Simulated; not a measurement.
# WF2: magnetic order and moments, part 3 of 3

Aim, for WF2: find which magnetic order is lowest.

DFT PBE, scalar-relativistic, plane waves, PAW. The steps go on from the part before.

### Step 4. Relaxation, start: antiferromagnetic in the cell, signs +-

input.yaml

```yaml
crystal:
  lattice:
    - [5.878524182, 0.0, 0.0]
    - [0.0, 5.878524182, 0.0]
    - [0.0, 0.0, 2.4769626352]
  atoms:
    - { symbol: W, position: [0.0, 0.0, 0.0], spin: 1.0 }
    - { symbol: W, position: [0.5, 0.5, 0.5], spin: -1.0 }
    - { symbol: F, position: [0.2463486684, 0.2463486684, 0.0] }
    - { symbol: F, position: [0.7536513316, 0.7536513316, 0.0] }
    - { symbol: F, position: [0.7463486684, 0.2536513316, 0.5] }
    - { symbol: F, position: [0.2536513316, 0.7463486684, 0.5] }
basis:
  ecutwfc: 420
kpoints:
  mp_grid: { grid: [6, 6, 14] }
hamiltonian:
  xc: pbe
scf:
  occupations: { method: gaussian, width: 0.1 }
  lower_state_search: "off"
output:
  forces: true
  stress: true
  eigenvalues: true
  populations: true
magnetization:
  spin_polarized: true
relax:
  adjacent_minimum: "off"
  f_tol: 0.01
  max_steps: 60
  cell: { stress_tol: 0.05 }
```

Launch:

```
$ dft run input.yaml --threads 1 --pin off --max-ram 2560MiB --backend cpu --events-out ev --progress --plain --runs-dir out
```

Standard output:

```text
Warning: RAYON_NUM_THREADS=1 ignored (pool sized by the plan → 1); use --threads N
Engine: dft, x86_64-unknown-linux-gnu
Pseudopotentials: kind: paw
Pseudopotential: W, paw, valence charge 14, recommended cutoff 420 eV (normal), W.paw
Pseudopotential: F, paw, valence charge 7, recommended cutoff 420 eV (normal), F.paw
Functional definition: PBE
  parameter kappa = 0.804
  parameter beta = 0.06672455060314922
  exchange = pbe_x(kappa = kappa, mu = beta*pi^2/3)
  correlation = pbe_c(beta = beta)
Crystal: 6 atoms, lattice volume = 85.597 Å³
Basis set: ecut = 420 eV, 1677 PW (Γ), exchange–correlation on 80×80×36 points (8 copies of the dense FFT grid, shifted against one another)
Bands: 35, of which v1, the nominal top of the filled ones, is band 28 counted from 1 (27 counted from 0)
Symmetry: 8 space group operations
Space group: Cmmm (ITA 65), of the structure as read, at distance tolerance 4.4e-5 Å
Magnetic group: BNS 136.498 (UNI 1158), of the structure as read, at distance tolerance 4.4e-5 Å
k-points: 104 of 504
Non-local potential: W, projectors of the file, l = 0: 3, l = 1: 2, l = 2: 2, l = 3: 1
Non-local potential: F, projectors of the file, l = 0: 2, l = 1: 2, l = 2: 1
PAW form: soft (Blöchl's): semilocal exchange-correlation on the pseudo side does not see the compensation charge
PAW one-centre angular grid: W, 590 points (default); XC on 64 Gauss nodes
PAW one-centre angular grid: F, 110 points (default); XC on 64 Gauss nodes
Initial density: superposition of atomic densities (chi_scale 0.1, normalization cell, long waves kept (reshape's long-wave potential 0.03 eV rms))
Starting moments: Σ|m| = 2 μB on 2 of 6 sites
Starting magnetic order: altermagnet, d-wave, planar spin-momentum locking; spin-degenerate planes through Γ normal to [0 1 0], [1 0 0] of the run's lattice
Initial wavefunctions: pseudopotential atomic-orbital guess
Functional: x = pbe(κ = 0.804, μ = 0.2195149727645171), c = pbe(β = 0.06672455060314922)
SCF iter   1: F=—  HF=-24004.228346 eV  |F-HF|=—  |Δ(HF+E_count)|=         —  Δρ=8.47e-2 (↑8.47e-2 ↓8.47e-2)  dr2=2.94e1  dr2_m=4.78e-1  M=-0.000 μB ∫|m|=0.651 μB  β_m=0.30  ethr=3.10e-3  ⟨swp⟩=6.1  Hψ=30722  notcnv=0
preconditioner: auto → Kerker (q_TF=auto, 2.542 Å⁻¹)  [metal: Δε(μ)=0.013 eV  Ē_g=9.633 eV  σ=0.100 eV  W_gap=0.07  n_scr=22 (ndim 8)  ℏωp=25.4 eV  f_vac=0.115  D(μ)=2.95/eV (n_scr^D=20)]
spin=Collinear: Kerker preconditioning applied to the charge; magnetization (m = ρ↑ − ρ↓) channel mixes plain (no charge-response kernel on spin).
SCF iter   2: F=—  HF=-23999.816463 eV  |F-HF|=—  |Δ(HF+E_count)|=    4.41e0  Δρ=3.92e-2 (↑3.92e-2 ↓3.92e-2)  dr2=7.61e0  dr2_m=2.24e-1  M=0.000 μB ∫|m|=0.705 μB  β_m=0.30  ethr=3.10e-3  ⟨swp⟩=3.0  Hψ=14985  notcnv=0  defer=252
SCF iter   3: F=—  HF=-23998.261356 eV  |F-HF|=—  |Δ(HF+E_count)|=    1.56e0  Δρ=2.47e-2 (↑2.47e-2 ↓2.47e-2)  dr2=3.04e0  dr2_m=9.49e-2  M=-0.000 μB ∫|m|=0.847 μB  β_m=0.30  ethr=3.10e-3  ⟨swp⟩=2.1  Hψ=11114  notcnv=0  defer=314
SCF iter   4: F=—  HF=-23997.417247 eV  |F-HF|=—  |Δ(HF+E_count)|=   8.44e-1  Δρ=1.93e-2 (↑1.93e-2 ↓1.93e-2)  dr2=6.41e-1  dr2_m=6.15e-2  M=-0.000 μB ∫|m|=0.818 μB  β_m=0.30  ethr=3.10e-3  ⟨swp⟩=3.1  Hψ=16231  notcnv=0  defer=274
SCF iter   5: F=—  HF=-23997.364764 eV  |F-HF|=—  |Δ(HF+E_count)|=   5.25e-2  Δρ=8.42e-3 (↑8.42e-3 ↓8.42e-3)  dr2=2.95e-1  dr2_m=2.35e-2  M=0.000 μB ∫|m|=0.913 μB  β_m=0.30  ethr=1.14e-3  ⟨swp⟩=2.5  Hψ=11300  notcnv=0  defer=196
SCF iter   6: F=—  HF=-23997.306222 eV  |F-HF|=—  |Δ(HF+E_count)|=   5.85e-2  Δρ=6.24e-3 (↑6.24e-3 ↓6.24e-3)  dr2=8.34e-2  dr2_m=1.30e-2  M=-0.000 μB ∫|m|=0.914 μB  β_m=0.30  ethr=5.27e-4  ⟨swp⟩=2.7  Hψ=12132  notcnv=0  defer=190
SCF iter   7: F=—  HF=-23997.302065 eV  |F-HF|=—  |Δ(HF+E_count)|=   4.16e-3  Δρ=4.12e-3 (↑4.11e-3 ↓4.12e-3)  dr2=2.03e-2  dr2_m=8.77e-3  M=0.000 μB ∫|m|=0.910 μB  β_m=0.30  ethr=1.49e-4  ⟨swp⟩=2.0  Hψ=10823  notcnv=0  defer=186
Mixer restart at iter 7: flushing history
spin-set hold released at iteration 7 (site moments contracting): the magnetisation degrees of freedom join the quasi-Newton model from the next iteration; the mixer history was flushed
SCF iter   8: F=—  HF=-23997.308618 eV  |F-HF|=—  |Δ(HF+E_count)|=   6.55e-3  Δρ=3.20e-3 (↑3.20e-3 ↓3.20e-3)  dr2=1.48e-2  dr2_m=5.43e-3  M=-0.000 μB ∫|m|=0.947 μB  β_m=0.65  ethr=3.63e-5  ⟨swp⟩=1.0  Hψ=8674  notcnv=0  defer=178
SCF iter   9: F=—  HF=-23997.334006 eV  |F-HF|=—  |Δ(HF+E_count)|=   2.54e-2  Δρ=3.38e-3 (↑3.38e-3 ↓3.16e-3)  dr2=4.52e-3  dr2_m=8.00e-3  M=0.002 μB ∫|m|=1.193 μB  β_m=0.82  ethr=2.64e-5  ⟨swp⟩=2.0  Hψ=12891  notcnv=0  defer=178
SCF iter  10: F=—  HF=-23997.347472 eV  |F-HF|=—  |Δ(HF+E_count)|=   1.35e-2  Δρ=4.26e-3 (↑3.67e-3 ↓4.26e-3)  dr2=4.14e-3  dr2_m=1.20e-2  M=-0.006 μB ∫|m|=1.380 μB  β_m=0.84  ethr=8.07e-6  ⟨swp⟩=2.0  Hψ=11905  notcnv=0  defer=178
SCF iter  11: F=—  HF=-23997.369123 eV  |F-HF|=—  |Δ(HF+E_count)|=   2.17e-2  Δρ=4.76e-3 (↑4.76e-3 ↓3.62e-3)  dr2=7.04e-3  dr2_m=1.29e-2  M=0.019 μB ∫|m|=1.604 μB  β_m=0.49  ethr=7.39e-6  ⟨swp⟩=2.0  Hψ=12600  notcnv=0  defer=178
SCF iter  12: F=—  HF=-23997.382054 eV  |F-HF|=—  |Δ(HF+E_count)|=   1.29e-2  Δρ=3.41e-3 (↑3.24e-3 ↓3.41e-3)  dr2=4.10e-3  dr2_m=7.61e-3  M=-0.001 μB ∫|m|=1.726 μB  β_m=0.98  ethr=7.39e-6  ⟨swp⟩=2.0  Hψ=12771  notcnv=0  defer=181
SCF iter  13: F=—  HF=-23997.393853 eV  |F-HF|=—  |Δ(HF+E_count)|=   1.18e-2  Δρ=1.78e-3 (↑1.78e-3 ↓1.67e-3)  dr2=1.93e-3  dr2_m=1.81e-3  M=0.002 μB ∫|m|=1.846 μB  β_m=0.39  ethr=7.32e-6  ⟨swp⟩=2.0  Hψ=13200  notcnv=0  defer=183
SCF iter  14: F=—  HF=-23997.397320 eV  |F-HF|=—  |Δ(HF+E_count)|=   3.47e-3  Δρ=4.71e-4 (↑4.58e-4 ↓4.71e-4)  dr2=5.18e-4  dr2_m=8.65e-5  M=-0.003 μB ∫|m|=1.935 μB  β_m=0.99  ethr=3.45e-6  ⟨swp⟩=2.0  Hψ=13682  notcnv=0  defer=183
SCF iter  15: F=—  HF=-23997.388888 eV  |F-HF|=—  |Δ(HF+E_count)|=   8.43e-3  Δρ=2.57e-3 (↑2.48e-3 ↓2.57e-3)  dr2=5.17e-4  dr2_m=4.82e-3  M=0.002 μB ∫|m|=2.113 μB  β_m=1.00  ethr=9.24e-7  ⟨swp⟩=3.1  Hψ=16726  notcnv=0  defer=185  recentre
SCF iter  16: F=—  HF=-23997.397981 eV  |F-HF|=—  |Δ(HF+E_count)|=   9.09e-3  Δρ=2.40e-4 (↑2.00e-4 ↓2.40e-4)  dr2=2.11e-4  dr2_m=1.21e-5  M=0.006 μB ∫|m|=1.962 μB  β_m=1.00  ethr=9.24e-7  ⟨swp⟩=3.0  Hψ=15630  notcnv=0  defer=192
SCF iter  17: F=—  HF=-23997.398028 eV  |F-HF|=—  |Δ(HF+E_count)|=   4.71e-5  Δρ=3.07e-4 (↑2.49e-4 ↓3.07e-4)  dr2=2.69e-5  dr2_m=5.68e-5  M=0.004 μB ∫|m|=1.972 μB  β_m=1.00  ethr=3.76e-7  ⟨swp⟩=2.3  Hψ=10781  notcnv=0  defer=195
SCF iter  18: F=—  HF=-23997.397912 eV  |F-HF|=—  |Δ(HF+E_count)|=   1.16e-4  Δρ=1.27e-4 (↑8.58e-5 ↓1.27e-4)  dr2=1.86e-5  dr2_m=6.29e-6  M=0.001 μB ∫|m|=1.947 μB  β_m=0.95  ethr=4.80e-8  ⟨swp⟩=2.2  Hψ=13068  notcnv=0  defer=195
SCF iter  19: F=—  HF=-23997.397918 eV  |F-HF|=—  |Δ(HF+E_count)|=   5.77e-6  Δρ=9.01e-5 (↑3.97e-5 ↓9.01e-5)  dr2=1.16e-5  dr2_m=2.78e-6  M=-0.000 μB ∫|m|=1.949 μB  β_m=0.97  ethr=3.32e-8  ⟨swp⟩=2.2  Hψ=10017  notcnv=0  defer=195
SCF iter  20: F=—  HF=-23997.397921 eV  |F-HF|=—  |Δ(HF+E_count)|=   3.56e-6  Δρ=2.35e-5 (↑1.58e-5 ↓2.35e-5)  dr2=1.45e-6  dr2_m=9.42e-8  M=0.001 μB ∫|m|=1.953 μB  β_m=0.91  ethr=2.07e-8  ⟨swp⟩=2.1  Hψ=12133  notcnv=0  defer=195
SCF iter  21: F=—  HF=-23997.397921 eV  |F-HF|=—  |Δ(HF+E_count)|=   3.77e-8  Δρ=8.77e-6 (↑8.77e-6 ↓4.58e-6)  dr2=1.48e-7  dr2_m=1.84e-8  M=0.000 μB ∫|m|=1.952 μB  β_m=0.96  ethr=2.58e-9  ⟨swp⟩=2.3  Hψ=11625  notcnv=0  defer=195
SCF iter  22: F=-23997.397921 eV  HF=-23997.397921 eV  |F-HF|=3.20e-10  |Δ(HF+E_count)|=   1.24e-8  Δρ=1.81e-6 (↑1.81e-6 ↓1.45e-6)  dr2=2.79e-9  dr2_m=1.21e-9  M=0.000 μB ∫|m|=1.953 μB  ethr=1.79e-10  ⟨swp⟩=9.8  Hψ=26440  notcnv=0
SCF 1 converged in 22 iterations: F = -23997.397921 eV  dr2 = 2.79e-9
relax step   1: F+E_penalty+E_count = -23997.39792114 eV  Δ(F+E_penalty+E_count) = +0.000e0 eV  max|allowed force component| = 2.074e-1 eV/Å  Δτ_max = 0.0000 Å  P = +1.658 GPa  Ω = 85.597 Å³  (22 SCF iters, dr2 threshold 1.00e-7 eV, accepted)
[... from here on, the SCF cycles and remarks between the steps are left out ...]
relax step   2: F+E_penalty+E_count = -23997.45537192 eV  Δ(F+E_penalty+E_count) = -5.745e-2 eV  max|allowed force component| = 2.019e-1 eV/Å  Δτ_max = 0.0275 Å  P = +0.023 GPa  Ω = 86.156 Å³  energy of the carried Pulay correction = -2.035e-3 eV  (11 SCF iters, dr2 threshold 6.00e-7 eV, accepted)
relax step   3: F+E_penalty+E_count = -23997.47174247 eV  Δ(F+E_penalty+E_count) = -1.637e-2 eV  max|allowed force component| = 1.480e-1 eV/Å  Δτ_max = 0.0640 Å  P = -0.284 GPa  Ω = 85.241 Å³  energy of the carried Pulay correction = +1.299e-3 eV  (8 SCF iters, dr2 threshold 6.00e-7 eV, accepted)
relax step   4: F+E_penalty+E_count = -23997.48129351 eV  Δ(F+E_penalty+E_count) = -9.551e-3 eV  max|allowed force component| = 4.350e-3 eV/Å  Δτ_max = 0.0242 Å  P = +0.056 GPa  Ω = 85.332 Å³  energy of the carried Pulay correction = +9.665e-4 eV  (8 SCF iters, dr2 threshold 6.00e-7 eV, accepted)
relax step   5: F+E_penalty+E_count = -23997.48105100 eV  Δ(F+E_penalty+E_count) = +2.425e-4 eV  max|allowed force component| = 6.127e-4 eV/Å  Δτ_max = 0.0001 Å  P = -0.059 GPa  Ω = 85.400 Å³  energy of the carried Pulay correction = +7.184e-4 eV  (6 SCF iters, dr2 threshold 2.04e-8 eV, accepted)
relax step   6: F+E_penalty+E_count = -23997.48119803 eV  Δ(F+E_penalty+E_count) = -1.470e-4 eV  max|allowed force component| = 1.754e-4 eV/Å  Δτ_max = 0.0002 Å  P = -0.002 GPa  Ω = 85.362 Å³  energy of the carried Pulay correction = +8.576e-4 eV  (6 SCF iters, dr2 threshold 1.28e-8 eV, accepted)
relax step   7: F+E_penalty+E_count = -23997.48390420 eV  Δ(F+E_penalty+E_count) = -2.706e-3 eV  max|allowed force component| = 4.457e-4 eV/Å  Δτ_max = 0.0000 Å  P = +0.044 GPa  Ω = 85.362 Å³  stress off target by 3.54e-1 GPa  SCF on the basis re-selected at this cell (its energy is not comparable with the rows above)  (7 SCF iters)
relax step   8: F+E_penalty+E_count = -23997.48385631 eV  Δ(F+E_penalty+E_count) = +4.789e-5 eV  max|allowed force component| = 1.334e-3 eV/Å  Δτ_max = 0.0020 Å  P = -0.053 GPa  Ω = 85.399 Å³  energy of the carried Pulay correction = -1.794e-4 eV  (8 SCF iters, dr2 threshold 3.13e-7 eV, accepted)
relax step   9: F+E_penalty+E_count = -23997.48398813 eV  Δ(F+E_penalty+E_count) = -1.318e-4 eV  max|allowed force component| = 9.648e-5 eV/Å  Δτ_max = 0.0007 Å  P = +0.001 GPa  Ω = 85.373 Å³  energy of the carried Pulay correction = -7.442e-5 eV  (7 SCF iters, dr2 threshold 6.30e-8 eV, accepted)
relax step  10: F+E_penalty+E_count = -23997.48401342 eV  Δ(F+E_penalty+E_count) = -2.529e-5 eV  max|allowed force component| = 8.641e-5 eV/Å  Δτ_max = 0.0000 Å  P = +0.002 GPa  Ω = 85.373 Å³  stress off target by 1.08e-2 GPa  SCF on the basis re-selected at this cell (its energy is not comparable with the rows above)  (5 SCF iters)
basis re-selected at this cell: Δ(F+E_penalty+E_count) = -2.529e-5 eV, ΔP = +0.001 GPa vs the last step (what re-selecting the basis moved, of the pressure what is left beyond the Pulay correction that the steps carried, after the strain that the cell walked since its last selection, with what the two solves' SCF thresholds leave and, on support functions, any second-order correction that the steps lacked; it is no measure of the basis error at this ecutwfc). This SCF's stress stands 1.08e-2 GPa from its target on what of the cell is left free (relax.cell.stress_tol is 5.00e-2 GPa) and its largest allowed force component is 8.64e-5 eV/Å (relax.f_tol is 1.00e-2 eV/Å): within both
SCF converged after 5 iterations
Magnetization: -0.0000 μB (28.0000 up, 28.0000 down)
Absolute magnetization: 2.5264 μB (∫|ρ↑−ρ↓|, with the PAW one-centre terms)
Spin contamination: 1.1745 ħ² per cell (⟨S²⟩ above its minimum at these occupations)
Per-site moments (μB) at R_I (Å): [(0.6316515222728672, 0.8606502226291561), (-0.6316658613707762, 0.8606482234707208), (0.018292199207322987, 0.8606502226291572), (0.018292199207322814, 0.8606502226291561), (-0.018295456554725868, 0.8606482234707208), (-0.018295456554726065, 0.8606482234707208)]
Free energy (F): -23997.484013 eV
Harris-Foulkes:  -23997.484013 eV  (|F-HF|=1.46e-11)
Internal energy: -23997.474394 eV  (E = F + TS)
E sigma→0 (E₀):  -23997.479204 eV
Entropy (-TS):   -0.009619 eV (-1.603 meV/atom)
Fermi energy:    10.740052 eV
--- Per-component energies (eV) ---
  E_band       = -565.524460
  E_kinetic    = 1725.708501
  E_local      = -4654.558352  (includes V_loc(G=0)·N_el)
  E_nonlocal   = 302.126319
  E_hartree    = 1728.234362
  E_xc         = -846.970725
  E_vxc        = -878.648077  (∫ρ·V_xc dr)
  E_paw        = -17928.866794  (= ΣΔE_a)
  E_vpaw       = -516.630019  (= ΣTr[D̂ρ^β])
  E_aug_tail   = 0.008239  (compensation charges beyond the density's cutoff)
  E_ewald      = -4323.155945
  E_smearing   = -0.009619  (= −TS)
  E_closure    = -0.000000  (closes the sum)
  Σ components = -23997.484013   (vs F -23997.484013, Δ=0.00e0)
--- Forces (eV/Å), atoms counted from 1 ---
  atom   1  W     -0.00000000     0.00000000     0.00000000
  atom   2  W      0.00000000     0.00000000     0.00000000
  atom   3  F      0.00006367     0.00006367     0.00000000
  atom   4  F     -0.00006367    -0.00006367     0.00000000
  atom   5  F      0.00008641    -0.00008641     0.00000000
  atom   6  F     -0.00008641     0.00008641     0.00000000
  max |Σ_I F_I| component: 0.00e0 eV/Å
--- Stress (GPa, compression-positive) ---
       -0.002443       0.000052       0.000000
        0.000052      -0.002443       0.000000
        0.000000       0.000000       0.010776
  P = ⅓ Tr σ = 0.0020 GPa (0.020 kbar)
--- Band table (eV; the first three rows and the last of 208) ---
  k-point 0 ↑: bands = ["-64.4416", "-63.9484", "-29.0857", "-28.9936", "-28.2769", "-28.2184", "-27.6113", "-27.2077", "-15.3623", "-15.1012", "-14.9028", "-14.8712", "0.6737", "1.4685", "2.3294", "2.7285", "2.7373", "4.0958", "4.1413", "4.6308", "4.8985", "4.9336", "5.0739", "5.2443", "5.7694", "6.2245", "9.3900", "10.6596", "11.3240", "11.7125", "13.1419", "13.1639", "14.1054", "14.1874", "14.5528"]
[... 3 lines left out ...]
--- Relaxed structure (8 steps of the walk, 8 accepted, 2 SCFs on fresh bases) ---
  F+E_penalty+E_count = -23997.48401342 eV   max|allowed force component| = 8.641e-5 eV/Å   (the final SCF, on the basis selected at the relaxed cell)
  cell:  # Å, volume = 85.3733 Å³
    - [5.793254065271214, -9.68192492228807e-6, 0.0]
    - [-9.68192492228807e-6, 5.793254065271214, 0.0]
    - [0.0, 0.0, 2.5437639833749706]
  atoms:
    - { symbol: W, position: [-9.951773678643293e-20, -9.721230659060792e-20, 0.0] }
    - { symbol: W, position: [0.5000000000000001, 0.5000000000000001, 0.5] }
    - { symbol: F, position: [0.25466302027958354, 0.25466302027958354, 0.0] }
    - { symbol: F, position: [0.7453369797204168, 0.7453369797204168, 0.0] }
    - { symbol: F, position: [0.7546615775331875, 0.2453384224668129, 0.5] }
    - { symbol: F, position: [0.2453384224668129, 0.7546615775331875, 0.5] }
--- Löwdin populations: 6 sites ---
  site symbol       q [e]    m [muB]
     0      W     12.9766     1.2062
     1      W     12.9765    -1.2062
     2      F      7.4671     0.0169
     3      F      7.4671     0.0169
     4      F      7.4671    -0.0169
     5      F      7.4671    -0.0169
  spilling = 0.003188 (of n_electrons = 56.000000)
```

It took 13 min on 1 thread of Intel Xeon at 2.50GHz (Skylake/Cascade Lake), shared host; peak memory 0.71 GiB.

The steps of the relaxation:

```csv
step,E - E(step 1) (eV/cell),largest force component (eV/Å),pressure (GPa),volume (Å³)
1,0.0000,0.2074,1.66,85.60
2,-0.0575,0.2019,0.02,86.16
3,-0.0738,0.1480,-0.28,85.24
4,-0.0834,0.0043,0.06,85.33
5,-0.0831,0.0006,-0.06,85.40
6,-0.0833,0.0002,0.00,85.36
7,-0.0860,0.0004,0.04,85.36
8,-0.0859,0.0013,-0.05,85.40
9,-0.0861,0.0001,0.00,85.37
10,-0.0861,0.0001,0.00,85.37
```

Step 1 is the start. Steps 7, 10 each repeat the geometry before them on a plane-wave basis chosen anew, so the energy can jump there without any move.

|  | before | after | change |
| --- | --- | --- | --- |
| a (Å) | 5.879 | 5.793 | -1.5 % |
| b (Å) | 5.879 | 5.793 | -1.5 % |
| c (Å) | 2.477 | 2.544 | +2.7 % |
| volume (Å³/atom) | 14.27 | 14.23 | -0.3 % |
| shortest distance (Å) | 2.048 | 2.086 | +1.9 % |
| space group (0.01 Å) | P4_2/mnm | P4_2/mnm | same |

This run gives -3999.5799 eV/atom at zero smearing, volume 14.23 Å³/atom and no gap on the mesh. Site moments in spheres: W +0.63, W -0.63 μB; cell moment 0.00 μB.

### Step 5. Which state is lowest after relaxing

Each order was relaxed in cell and atoms. Signs run over the atoms with starting moments. Energies are extrapolated to zero smearing. The moments by site are integrated in spheres around the atoms, sized by the neighbour distance.

| start | ends | energy above the lowest (meV/atom) | site moments (μB) | gap on the mesh (eV) | volume (Å³/atom) | CPU time |
| --- | --- | --- | --- | --- | --- | --- |
| antiferromagnetic in the cell, signs +- | antiferromagnetic | 0.00 | W +0.63, W -0.63 | metal | 14.23 | 13 min |
| large parallel starting moments | ferromagnetic | 14.6 | W +0.70 (×2) | metal | 14.29 | 12 min |
| no spin | non-magnetic (imposed) | 29.0 | none | metal | 14.27 | 60 s |

### Step 6. Results

The summary covers parts 1 to 3.

| quantity | value |
| --- | --- |
| lowest state after relaxing | antiferromagnetic; moments W +0.63, W -0.63 μB; metal |

In words: Lowest after relaxing: the antiferromagnetic state (site moments W +0.63, W -0.63 μB); the best ferromagnetic state lies 14.6 meV/atom higher. Only the few starts in the table were relaxed. The magnetic cell is -0.3 % in volume against the non-magnetic one. The states are those that the runs reached from these starts; a lower one can exist. The runs treat W without spin-orbit coupling. 
